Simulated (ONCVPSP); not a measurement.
# An ONCV potential for lead, from input to tests

Task: generate the file, and judge it by its errors in other configurations, its logarithmic derivatives, its ghosts and its cutoff.

Program: ONCVPSP 4.0.1. Reference atom: PBE, scalar-relativistic, spherical and spin-unpolarised. All values are calculated.

### Step 1. Starting point

Typed settings, in words:

| Quantity | Value |
| --- | --- |
| element | lead (Pb, Z = 82) |
| type | optimised norm-conserving Vanderbilt (ONCV) |
| frozen core | [Xe] 4f14 |
| valence charge | 14 |
| reference configuration | 5d10 6s2 6p2 |
| partial waves | 6s: rc 1.95 bohr, ncon 4, nbas 9, qcut 3.2 1/bohr, 3 projectors, debl 3.4 Ha; 6p: rc 2.60 bohr, ncon 4, nbas 7, qcut 3.5 1/bohr, 2 projectors, debl 1.7 Ha; 5d: rc 1.25 bohr, ncon 4, nbas 7, qcut 7.2 1/bohr, 2 projectors, debl 3.3 Ha |
| local potential | polynomial inside 1.05 bohr (lpopt 5, dvloc0 0 Ha) |
| core correction | Teter function, fcfact 3.75, rcfact 1.2 |

An earlier all-electron run gives the scale for the radii.

All-electron outer shells of the reference configuration (PBE, scalar-relativistic, ld1.x):

```tsv
shell	level (eV)	outermost node (bohr)	outermost maximum (bohr)
4f	-132.89	–	0.35
5p	-85.83	0.49	0.88
5d	-21.18	0.52	1.07
6s	-12.04	1.01	1.95
6p	-3.50	1.18	2.67
```

### Step 2. Generating the potential

Contents of Pb.dat:

```
# ATOM AND REFERENCE CONFIGURATION
# atsym  z   nc   nv     iexc    psfile
  Pb 82.00   12    3        4      upf
#
#   n    l    f
    1    0    2.00
    2    0    2.00
    2    1    6.00
    3    0    2.00
    3    1    6.00
    3    2   10.00
    4    0    2.00
    4    1    6.00
    4    2   10.00
    4    3   14.00
    5    0    2.00
    5    1    6.00
    5    2   10.00
    6    0    2.00
    6    1    2.00
#
# PSEUDOPOTENTIAL AND OPTIMIZATION
# lmax
    2
#
#   l,   rc,      ep,       ncon, nbas, qcut
    0    1.95    0.00    4    9    3.20
    1    2.60    0.00    4    7    3.50
    2    1.25    0.00    4    7    7.20
#
# LOCAL POTENTIAL
# lloc, lpopt,  rc(5),   dvloc0
    4    5    1.05    0.00
#
# VANDERBILT-KLEINMAN-BYLANDER PROJECTORs
# l, nproj, debl
    0    3    3.40
    1    2    1.70
    2    2    3.30
#
# MODEL CORE CHARGE
# icmod, fcfact, rcfact
    3    3.75    1.20
#
# LOG DERIVATIVE ANALYSIS
# epsh1, epsh2, depsh
   -2.00    5.00    0.02
#
# OUTPUT GRID
# rlmax, drl
    6.00    0.01
#
# TEST CONFIGURATIONS
# ncnf
    4
# nvcnf
#   n    l    f
    3
    5    2   10.00
    6    0    2.00
    6    1    1.00
#
    3
    5    2   10.00
    6    0    2.00
    6    1    0.00
#
    3
    5    2   10.00
    6    0    1.00
    6    1    0.00
#
    3
    5    2   10.00
    6    0    2.00
    6    1    1.50
#
```

Started as:

```sh
$ oncvpsp.x < Pb.dat > Pb.out
```

The output, Pb.out (without the consistency checks and plot data):

```text
ONCVPSP  (Optimized Norm-Conservinng Vanderbilt PSeudopotential)
scalar-relativistic version 4.0.1

#   n    l    f        energy (Ha)
    1    0    2.00    -3.2390345E+03
    2    0    2.00    -5.7932867E+02
    2    1    6.00    -4.9682245E+02
    3    0    2.00    -1.3906926E+02
    3    1    6.00    -1.1541788E+02
    3    2   10.00    -9.1324673E+01
    4    0    2.00    -3.1486560E+01
    4    1    6.00    -2.3737587E+01
    4    2   10.00    -1.4776623E+01
    4    3   14.00    -4.8836788E+00
    5    0    2.00    -5.2978488E+00
    5    1    6.00    -3.1543832E+00
    5    2   10.00    -7.7824862E-01
    6    0    2.00    -4.4247095E-01
    6    1    2.00    -1.2853929E-01

Reference configufation results
  iterations    22
  all-electron total energy (Ha)   -2.08819075D+04

Begin loop to  construct optimized pseudo wave functions
and semi-local pseudopoentials for all angular momenta

   Wellstate for l =  0  n =  8
     eigenvalue =   2.9575
     asymptotic potential =   3.4575
     half-point radius =  3.4272

   Wellstate for l =  0  n =  9
     eigenvalue =   6.3575
     asymptotic potential =   6.8575
     half-point radius =  3.2274

Calculating optimized projector #   1

 for l=   0

    Fraction of norm inside rc  0.355483
    Optimizing pswf for qcut=   3.20 a_B^-1,  ecut=   5.12 Ha
    Residual kinetic energy error=  3.93D-03 Ha

    Energy error per electron        Cutoff
         Ha          eV             Ha
         0.01000     0.27211        4.27
         0.00100     0.02721       10.88
         0.00010     0.00272       51.97
         0.00001     0.00027       62.91

Calculating optimized projector #   2

 for l=   0

    Fraction of norm inside rc  0.109143
    Optimizing pswf for qcut=   3.20 a_B^-1,  ecut=   5.12 Ha
    Residual kinetic energy error=  1.53D-01 Ha

    Energy error per electron        Cutoff
         Ha          eV             Ha
         0.01000     0.27211       11.44
         0.00100     0.02721       27.10
         0.00010     0.00272       62.90
         0.00001     0.00027       72.98

Calculating optimized projector #   3

 for l=   0

    Fraction of norm inside rc  0.104739
    Optimizing pswf for qcut=   3.20 a_B^-1,  ecut=   5.12 Ha
    Residual kinetic energy error=  5.41D-01 Ha

    Energy error per electron        Cutoff
         Ha          eV             Ha
         0.01000     0.27211       44.21
         0.00100     0.02721       98.64
         0.00010     0.00272      110.58
         0.00001     0.00027      152.30

   Wellstate for l =  1  n =  8
     eigenvalue =   1.5715
     asymptotic potential =   2.0715
     half-point radius =  5.0492

Calculating optimized projector #   1

 for l=   1

    Fraction of norm inside rc  0.313302
    Optimizing pswf for qcut=   3.50 a_B^-1,  ecut=   6.11 Ha
    Residual kinetic energy error=  1.85D-04 Ha

    Energy error per electron        Cutoff
         Ha          eV             Ha
         0.01000     0.27211        1.48
         0.00100     0.02721        4.76
         0.00010     0.00272        7.91
         0.00001     0.00027       19.30

Calculating optimized projector #   2

 for l=   1

    Fraction of norm inside rc  0.142537
    Optimizing pswf for qcut=   3.50 a_B^-1,  ecut=   6.11 Ha
    Residual kinetic energy error=  1.71D-03 Ha

    Energy error per electron        Cutoff
         Ha          eV             Ha
         0.01000     0.27211        4.88
         0.00100     0.02721        6.79
         0.00010     0.00272       13.97
         0.00001     0.00027       22.16

   Wellstate for l =  2  n =  7
     eigenvalue =   2.5218
     asymptotic potential =   3.0218
     half-point radius =  3.2652

Calculating optimized projector #   1

 for l=   2

    Fraction of norm inside rc  0.520824
    Optimizing pswf for qcut=   7.19 a_B^-1,  ecut=  25.82 Ha
    Residual kinetic energy error=  3.78D-04 Ha

    Energy error per electron        Cutoff
         Ha          eV             Ha
         0.01000     0.27211       19.26
         0.00100     0.02721       23.94
         0.00010     0.00272       38.60
         0.00001     0.00027      100.60

Calculating optimized projector #   2

 for l=   2

    Fraction of norm inside rc  0.064522
    Optimizing pswf for qcut=   7.19 a_B^-1,  ecut=  25.82 Ha
    Residual kinetic energy error=  3.33D-04 Ha

    Energy error per electron        Cutoff
         Ha          eV             Ha
         0.01000     0.27211       18.52
         0.00100     0.02721       23.70
         0.00010     0.00272       28.78
         0.00001     0.00027       62.65

Construct Vanderbilt / Kleinmman-Bylander projectors

B matrix Hermiticity error, ll=   0
   1   2   -3.1804E-04
   1   3    5.0944E-04
   2   3    2.9055E-04

  Orthonormal projector coefficients  2.8996E+01  7.5257E+00  1.1641E+00

B matrix Hermiticity error, ll=   1
   1   2   -8.6986E-05

  Orthonormal projector coefficients  7.3582E+00  5.4606E-01

B matrix Hermiticity error, ll=   2
   1   2   -5.3121E-04

  Orthonormal projector coefficients  8.4063E+00  1.2622E+00

Model core correction analysis
  based on d2Exc/dn_idn_j

d2excae - all-electron derivatives

   -1.948456D-02   -8.700661D-03   -3.283317D-03
   -8.700208D-03   -2.307774D-02   -1.701711D-02
   -3.282864D-03   -1.701558D-02   -2.264537D-02

d2excps - pseudofunction derivatives with no core correction

   -2.956908D-02   -1.051500D-02   -3.788307D-03
   -1.051444D-02   -2.385580D-02   -1.742261D-02
   -3.787843D-03   -1.742121D-02   -2.279799D-02

rms 2nd derivative error    3.492031E-03

rmatch, rhocmatch    1.0663    8.8345

Teter function model core charge with specified parameters

d2excps - pseudofunction derivatives with core correction

   -2.419066D-02   -1.029394D-02   -3.758122D-03
   -1.029343D-02   -2.383388D-02   -1.741746D-02
   -3.757662D-03   -1.741604D-02   -2.279525D-02

rms 2nd derivative error    1.782321E-03

Pseudoatom total energy  -60.296436

Diagnostic tests using Vanderbilt-Kleinman-Bylander pseudopotentials
  1 or more projectors used as specified by nproj input data

   l    rcore       rmatch      e in        delta e   norm test  slope test

   0   1.9510900   2.0103293  -0.4424710  -0.0000020   1.0000546   1.0001175
   0   1.9510900   2.0103293   2.9575290   0.0000174   1.0003962   1.0003962
   0   1.9510900   2.0103293   6.3575290   0.0002241   1.0004367   1.0004367

   1   2.6000421   2.6789850  -0.1285393  -0.0000001   1.0000221   1.0001029
   1   2.6000421   2.6789850   1.5714607   0.0000054   1.0002103   1.0002103

   2   1.2532183   1.2912687  -0.7782486   0.0000038   1.0001649   1.0002009
   2   1.2532183   1.2912687   2.5217514   0.0000230   1.0006086   1.0006086

 Testing for bound ghosts
   n   l    E NL Schr. Eq   E Basis Diag.   E Cutoff

       0                       -2.388380    117.06  WARNING - GHOST(-)
   1   0       -0.442473       -0.439830    117.06

       1                       -4.348172     32.65  WARNING - GHOST(-)
   2   1       -0.128539       -0.124135     32.65

   3   2       -0.778245       -0.774068    164.05

 Testing for highly-localized positive-energy ghosts
       l    <radius>/rc     E Basis Diag.   E Cutoff

       0        0.777198        9.338774    117.06  WARNING - GHOST(+)

Test configuration 0

   n   l     f        eae           eps        diff
   1   0  2.0000-3239.03445423
   2   0  2.0000 -579.32866961
   2   1  6.0000 -496.82245232
   3   0  2.0000 -139.06925552
   3   1  6.0000 -115.41787571
   3   2 10.0000  -91.32467310
   4   0  2.0000  -31.48655995
   4   1  6.0000  -23.73758743
   4   2 10.0000  -14.77662339
   4   3 14.0000   -4.88367876
   5   0  2.0000   -5.29784881
   5   1  6.0000   -3.15438321
   5   2 10.0000   -0.77824862   -0.77824484    3.78D-06
   6   0  2.0000   -0.44247095   -0.44247299   -2.03D-06
   6   1  2.0000   -0.12853929   -0.12853938   -8.61D-08

    Total energies and differences
      AE_ref= -2.08819075D+04  AE_tst= -2.08819075D+04  dif=  0.00D+00
      PS_ref= -6.02964357D+01  PS_tst= -6.02964357D+01  dif= -1.42D-13
      PSP excitation error=  1.42D-13

Test configuration 1

   n   l     f        eae           eps        diff
   1   0  2.0000-3239.31894274
   2   0  2.0000 -579.61223514
   2   1  6.0000 -497.10609266
   3   0  2.0000 -139.35262244
   3   1  6.0000 -115.70125137
   3   2 10.0000  -91.60800694
   4   0  2.0000  -31.76984434
   4   1  6.0000  -24.02086295
   4   2 10.0000  -15.05986909
   4   3 14.0000   -5.16689211
   5   0  2.0000   -5.58083460
   5   1  6.0000   -3.43752466
   5   2 10.0000   -1.06031038   -1.05912724    1.18D-03
   6   0  2.0000   -0.70661687   -0.70658106    3.58D-05
   6   1  1.0000   -0.36222222   -0.36225031   -2.81D-05

    Total energies and differences
      AE_ref= -2.08819075D+04  AE_tst= -2.08816658D+04  dif=  2.42D-01
      PS_ref= -6.02964357D+01  PS_tst= -6.00546579D+01  dif=  2.42D-01
      PSP excitation error= -1.23D-04

Test configuration 2

   n   l     f        eae           eps        diff
   1   0  2.0000-3239.65592507
   2   0  2.0000 -579.94728826
   2   1  6.0000 -497.44129063
   3   0  2.0000 -139.68721944
   3   1  6.0000 -116.03586365
   3   2 10.0000  -91.94254402
   4   0  2.0000  -32.10419988
   4   1  6.0000  -24.35518634
   4   2 10.0000  -15.39411758
   4   3 14.0000   -5.50105429
   5   0  2.0000   -5.91422626
   5   1  6.0000   -3.77095058
   5   2 10.0000   -1.39084196   -1.38756531    3.28D-03
   6   0  2.0000   -1.00851265   -1.00829069    2.22D-04

    Total energies and differences
      AE_ref= -2.08819075D+04  AE_tst= -2.08811717D+04  dif=  7.36D-01
      PS_ref= -6.02964357D+01  PS_tst= -5.95603130D+01  dif=  7.36D-01
      PSP excitation error= -3.80D-04

Test configuration 3

   n   l     f        eae           eps        diff
   1   0  2.0000-3240.10002336
   2   0  2.0000 -580.38714100
   2   1  6.0000 -497.88124369
   3   0  2.0000 -140.12685362
   3   1  6.0000 -116.47550149
   3   2 10.0000  -92.38198669
   4   0  2.0000  -32.54357021
   4   1  6.0000  -24.79442974
   4   2 10.0000  -15.83313271
   4   3 14.0000   -5.93987984
   5   0  2.0000   -6.35113799
   5   1  6.0000   -4.20697571
   5   2 10.0000   -1.81672019   -1.81108196    5.64D-03
   6   0  1.0000   -1.37769866   -1.37663573    1.06D-03

    Total energies and differences
      AE_ref= -2.08819075D+04  AE_tst= -2.08799807D+04  dif=  1.93D+00
      PS_ref= -6.02964357D+01  PS_tst= -5.83693767D+01  dif=  1.93D+00
      PSP excitation error= -2.57D-04

Test configuration 4

   n   l     f        eae           eps        diff
   1   0  2.0000-3239.16890674
   2   0  2.0000 -579.46277859
   2   1  6.0000 -496.95659030
   3   0  2.0000 -139.20329340
   3   1  6.0000 -115.55191714
   3   2 10.0000  -91.45869793
   4   0  2.0000  -31.62057281
   4   1  6.0000  -23.87159821
   4   2 10.0000  -14.91062420
   4   3 14.0000   -5.01766913
   5   0  2.0000   -5.43177953
   5   1  6.0000   -3.28839569
   5   2 10.0000   -0.91191141   -0.91142712    4.84D-04
   6   0  2.0000   -0.56864314   -0.56863013    1.30D-05
   6   1  1.5000   -0.23997032   -0.23998183   -1.15D-05

    Total energies and differences
      AE_ref= -2.08819075D+04  AE_tst= -2.08818159D+04  dif=  9.16D-02
      PS_ref= -6.02964357D+01  PS_tst= -6.02048180D+01  dif=  9.16D-02
      PSP excitation error= -4.27D-05
```

Wall time 7 s (1 thread of Intel Xeon Platinum 8375C at 2.90GHz, shared host).

Partial waves on a coarse radial grid (AE all-electron, PS pseudo):

```csv
r (bohr),6s AE,6s PS
0.130,-0.1722,0.0041
0.260,0.2081,0.0148
0.390,0.1205,0.0350
0.520,-0.2067,0.0652
0.650,-0.3714,0.1081
0.780,-0.3317,0.1667
0.910,-0.1670,0.2395
1.040,0.0432,0.3204
1.170,0.2478,0.4043
1.300,0.4218,0.4902
1.430,0.5568,0.5766
1.560,0.6529,0.6551
1.690,0.7151,0.7145
1.820,0.7487,0.7486
1.950,0.7599,0.7598
2.080,0.7537,0.7537
2.210,0.7348,0.7348
2.340,0.7067,0.7067
2.470,0.6724,0.6724
2.600,0.6342,0.6342
2.730,0.5939,0.5939
2.860,0.5528,0.5527
2.990,0.5119,0.5119
3.120,0.4720,0.4719
3.250,0.4335,0.4335
3.380,0.3969,0.3969
```

Densities times 4π (e/bohr³); a dash where the program caps the true core:

```csv
r (bohr),pseudo valence,true core,model core
0.130,0.04394,–,32.06
0.390,2.346,–,24.63
0.650,8.305,–,14.33
0.910,10.41,18.53,6.112
1.170,7.129,5.267,1.785
1.430,3.792,1.331,0.3079
1.690,1.988,0.3169,0.0198
1.950,1.093,0.0739,6.811e-05
2.210,0.6356,0.01718,0.0005861
2.470,0.3871,0.004012,2.847e-05
2.730,0.2443,0.0009424,2.729e-05
2.990,0.1586,0.0002233,1.301e-05
3.250,0.1053,5.323e-05,4.896e-07
```

### Step 3. Transferability, from the output's test configurations

The tests as a table, with energies relative to 5d10 6s2 6p2.

```csv
valence configuration,charge,ΔE all-electron (eV),error AE − PS (meV)
5d10 6s2 6p1,+1,6.576,-3.3
5d10 6s2 6p0,+2,20.021,-10
5d10 6s1 6p0,+3,52.431,-7.0
5d10 6s2 6p1.5,+0.5,2.492,-1.2
```

### Step 4. Logarithmic derivatives

Taken from the files of the generation run. The phase is arctan(r·R′/R) of the radial function R, unwrapped, with energies in Ha. A pole is an energy at which the radial function vanishes at the test radius. The pseudo phase is shifted by a multiple of π to meet the all-electron one at the reference energy. Levels narrower than the energy grid can be missing from the poles. The last column is the largest difference on the grid between −0.5 and +0.5 Ha.

| channel | radius (bohr) | reference (Ha) | poles AE | poles PS | window around the reference with phases within 0.05 rad (Ha) | largest difference near zero (rad) |
| --- | --- | --- | --- | --- | --- | --- |
| s | 1.97 | -0.44 | 1.96 | 1.96 | the whole range | 0.000 |
| p | 2.63 | -0.13 | 1.03 | 1.03, 4.50 | below 2.6 | 0.001 |
| d | 1.27 | -0.78 | 2.79 | 2.79 | the whole range | 0.000 |

Phases (rad) along the scan:

```csv
E (Ha),p AE,p PS,s AE,s PS
-1.98,1.302,1.300,1.039,1.043
-1.62,1.254,1.252,0.877,0.877
-1.26,1.173,1.172,0.568,0.568
-0.90,1.010,1.009,-0.013,-0.014
-0.54,0.546,0.545,-0.669,-0.669
-0.18,-0.633,-0.633,-1.052,-1.052
0.18,-1.234,-1.234,-1.250,-1.250
0.54,-1.437,-1.437,-1.365,-1.365
0.90,-1.541,-1.541,-1.440,-1.440
1.26,-1.616,-1.616,-1.494,-1.494
1.62,-1.689,-1.689,-1.536,-1.536
1.98,-1.784,-1.784,-1.572,-1.572
2.34,-1.966,-1.975,-1.605,-1.605
2.70,-2.579,-2.695,-1.637,-1.637
3.06,-3.952,-4.093,-1.670,-1.670
3.42,-4.376,-4.448,-1.707,-1.707
3.78,-4.516,-4.575,-1.752,-1.752
4.14,-4.586,-4.649,-1.812,-1.813
4.50,-4.631,-4.712,-1.903,-1.903
4.86,-4.663,-4.796,-2.061,-2.062
```

### Step 5. Convergence and ghost test

From the same output: the cutoffs (Ha) at which the residual kinetic energy of the hardest occupied pseudo-wave falls to 1 and 0.1 mHa per electron are 24 Ha and 52 Ha.

The program's own ghost test: GHOST(-) flagged for s at -65.0 eV, p at -118.3 eV; GHOST(+) flagged for s at 254.1 eV.

Cutoff (Ha) at which the first wave of each channel reaches a given error (Ha per electron):

```csv
error,s,p,d
1.0e-02,4.3,1.5,19.3
3.2e-03,5.5,3.6,21.8
1.0e-03,10.9,4.8,23.9
3.2e-04,29.3,5.7,26.7
1.0e-04,52.0,7.9,38.6
3.2e-05,58.6,16.0,67.6
1.0e-05,62.9,19.3,100.6
```

### Step 6. Summary of results

| quantity | value |
| --- | --- |
| cutoffs for 1 and 0.1 mHa per electron, occupied waves | 24 Ha and 52 Ha |
| bound ghosts | s at -64.99 eV, p at -118.32 eV |
| GHOST(+) flags | s at 254 eV |
| largest test error (AE − PS) | -10 meV, for 5d10 6s2 6p0 |
| largest phase difference near zero energy, channels read | 0.001 rad |
| rms error of d²Exc/dn², without and with the model core | 3.49 and 1.78 mHa |

**Reading.** A bound ghost (s, p) makes it unfit for use: electrons can fall into a state that the atom doesn't have. By total energies transferability is good: the largest error is 10 meV on 20.0 eV, for 5d10 6s2 6p0. Atomic tests can pass in spite of a ghost, since they solve only for the levels asked. By its cutoff, 24 Ha for the looser tolerance, it is of middling hardness. At the looser tolerance the 5d wave is the slowest; 6s needs 11 Ha. Near zero energy the phases of the channels with partial waves agree within 0.001 rad. The program also flags highly localised states, GHOST(+) (s). These are tests on the free atom; a crystal test is still owed.
